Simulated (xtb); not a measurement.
# GFN2-xTB run of SiNH4Se (SMILES N[SiH][SeH])

Aim: the vertical doublet–quartet gap of SiNH4Se at GFN2-xTB, from 2 runs. 

The calculation is run with xtb 6.7.1.

10 further runs of the same task are left out: 10 set aside as unsound or not needed.

## (1) Starting point

The species is SiNH4Se (7 atoms), meant as a doublet with charge 0. As SMILES, `N[SiH][SeH]`. Geometry: a GFN2-xTB relaxation, a rough one for these elements and not checked as a minimum. This is one conformer, not always the lowest.

Bond lengths: N1–Si2 1.721 Å, Si2–Se3 2.311 Å, N1–H4 1.008 Å, N1–H5 1.006 Å, Si2–H6 1.466 Å, Se3–H7 1.441 Å. Angles: N1–Si2–Se3 104.1°, N1–Si2–H6 104.2°, Se3–Si2–H6 111.1°, Si2–N1–H4 119.9°, Si2–N1–H5 120.7°, Si2–Se3–H7 93.8°, H4–N1–H5 110.9°.

## (2) Energy and gradient at GFN2-xTB

Input file xtb.inp:

```
$chrg 0
$spin 1
$end
```

Input file struc.tmol:

```
$coord
     -2.005774205939      0.872240887344     -1.185236225365  n
      0.128028944943      0.443858872152      1.231440029112  si
      3.043573999061     -2.362743470881     -0.407840692217  se
     -2.667272835864     -0.633662964110     -2.147106822800  h
     -3.315751252791      2.245901704595     -1.090145206774  h
      1.253417543942      2.948842028434      1.594626493004  h
      3.563777806648     -3.514437057534      2.004243527778  h
$end
```

Run with:

```
$ xtb struc.tmol --gfn2 -I xtb.inp --grad > out.txt 2> xtb.err
```

Log:

```text
* xtb version 6.7.1
[...]
          :  # basis functions                  28          :
[...]
          :  # electrons                        19          :
[...]
          :  Hamiltonian                  GFN2-xTB          :
[...]
          :  net charge                          0          :
          :  unpaired electrons                  1          :
[...]
   *** convergence criteria satisfied after 14 iterations ***
[...]
         ::                     SUMMARY                     ::
         :::::::::::::::::::::::::::::::::::::::::::::::::::::
         :: total energy              -9.849559084106 Eh    ::
         :: gradient norm              0.000694313852 Eh/a0 ::
         :: HOMO-LUMO gap              3.014663011897 eV    ::
         ::.................................................::
         :: SCC energy                -9.924366492004 Eh    ::
         :: -> isotropic ES            0.025776298542 Eh    ::
         :: -> anisotropic ES         -0.001204111518 Eh    ::
         :: -> anisotropic XC          0.001885468345 Eh    ::
         :: -> dispersion             -0.003981961235 Eh    ::
         :: repulsion energy           0.074807407898 Eh    ::
         :: add. restraining           0.000000000000 Eh    ::
         :: total charge               0.000000000000 e     ::
         :::::::::::::::::::::::::::::::::::::::::::::::::::::
[...]
        10        1.0000           -0.3109543              -8.4615 (HOMO)
        11                         -0.2001674              -5.4468 (LUMO)
[...]
     #   Z          covCN         q      C6AA      α(0)
     1   7 n        2.541    -0.380    29.839     8.112
     2  14 si       2.607     0.448   177.557    29.252
     3  34 se       1.794    -0.486   252.626    27.697
     4   1 h        0.861     0.170     1.274     1.768
     5   1 h        0.861     0.153     1.379     1.839
     6   1 h        0.918    -0.045     3.973     3.118
     7   1 h        0.925     0.140     1.459     1.889
[...]
molecular dipole:
                 x           y           z       tot (Debye)
 q only:       -1.180       0.628       0.877
   full:       -1.125       0.622       0.455       3.466
molecular quadrupole (traceless):
[...]
          | TOTAL ENERGY               -9.849559084106 Eh   |
          | GRADIENT NORM               0.000694313852 Eh/α |
          | HOMO-LUMO GAP               3.014663011897 eV   |
           -------------------------------------------------
[...]
```

Standard error:

```text
normal termination of xtb
```

Wall time 0.039 s (1 thread of Intel Xeon Platinum 8488C (Sapphire Rapids), shared host).

## (3) The quartet at the same level

Input file .CHRG:

```
0
```

Input file .UHF:

```
3
```

Input file mol.coord:

```
$coord
     -2.005774205939      0.872240887344     -1.185236225365  n
      0.128028944943      0.443858872152      1.231440029112  si
      3.043573999061     -2.362743470881     -0.407840692217  se
     -2.667272835864     -0.633662964110     -2.147106822800  h
     -3.315751252791      2.245901704595     -1.090145206774  h
      1.253417543942      2.948842028434      1.594626493004  h
      3.563777806648     -3.514437057534      2.004243527778  h
$end
```

Run with:

```
$ xtb mol.coord --grad | tee xtb.out
```

Log:

```text
* xtb version 6.7.1
[...]
          :  # basis functions                  28          :
[...]
          :  # electrons                        19          :
[...]
          :  Hamiltonian                  GFN2-xTB          :
[...]
          :  net charge                          0          :
          :  unpaired electrons                  3          :
[...]
   *** convergence criteria satisfied after 21 iterations ***
[...]
         ::                     SUMMARY                     ::
         :::::::::::::::::::::::::::::::::::::::::::::::::::::
         :: total energy              -9.659751991137 Eh    ::
         :: gradient norm              0.123295713387 Eh/a0 ::
         :: HOMO-LUMO gap              0.695625128328 eV    ::
         ::.................................................::
         :: SCC energy                -9.734559399034 Eh    ::
         :: -> isotropic ES            0.015278088516 Eh    ::
         :: -> anisotropic ES         -0.001529831186 Eh    ::
         :: -> anisotropic XC          0.005884318382 Eh    ::
         :: -> dispersion             -0.004068161435 Eh    ::
         :: repulsion energy           0.074807407898 Eh    ::
         :: add. restraining           0.000000000000 Eh    ::
         :: total charge              -0.000000000731 e     ::
         :::::::::::::::::::::::::::::::::::::::::::::::::::::
[...]
        11        1.0000           -0.1978060              -5.3826 (HOMO)
        12        0.0000           -0.1722422              -4.6869 (LUMO)
[...]
     #   Z          covCN         q      C6AA      α(0)
     1   7 n        2.541    -0.373    29.673     8.090
     2  14 si       2.607     0.343   182.311    29.641
     3  34 se       1.794    -0.296   245.794    27.320
     4   1 h        0.861     0.155     1.371     1.834
     5   1 h        0.861     0.150     1.404     1.856
     6   1 h        0.918    -0.036     3.757     3.032
     7   1 h        0.925     0.058     2.228     2.334
[...]
molecular dipole:
                 x           y           z       tot (Debye)
 q only:       -0.855       0.457       0.550
   full:       -0.635       0.185       0.068       1.691
molecular quadrupole (traceless):
[...]
          | TOTAL ENERGY               -9.659751991137 Eh   |
          | GRADIENT NORM               0.123295713387 Eh/α |
          | HOMO-LUMO GAP               0.695625128328 eV   |
           -------------------------------------------------
[...]
```

Standard error:

```text
normal termination of xtb
```

It took 0.047 s on 1 thread of Intel Xeon Platinum 8488C (Sapphire Rapids), shared host.

## (4) Results

Level: GFN2-xTB.

| quantity | value |
| --- | --- |
| doublet: total energy | -9.84956 Eh |
| doublet: dipole moment | 3.47 D |
| doublet: HOMO energy (partly filled) | -8.46 eV |
| doublet: LUMO energy | -5.45 eV |
| doublet: dispersion energy | -10.45 kJ/mol |
| doublet: largest force on an atom | 0.027 eV/Å |
| doublet: mean polarisability (D4 model) | 73.7 bohr³ |
| quartet: total energy | -9.65975 Eh |
| quartet: dipole moment | 1.69 D |
| quartet: HOMO energy (partly filled) | -5.38 eV |
| quartet: LUMO energy | -4.69 eV |
| quartet: dispersion energy | -10.68 kJ/mol |
| quartet: largest force on an atom | 4.655 eV/Å |
| quartet: mean polarisability (D4 model) | 74.1 bohr³ |
| vertical energy of the quartet above the doublet | 5.165 eV |

What this shows: The method runs without spin polarisation, so open shells lack the exchange term that lowers high spin: such gaps come out too high and can have the wrong sign. At this shape the quartet lies 5.16 eV (119 kcal/mol) above the doublet.
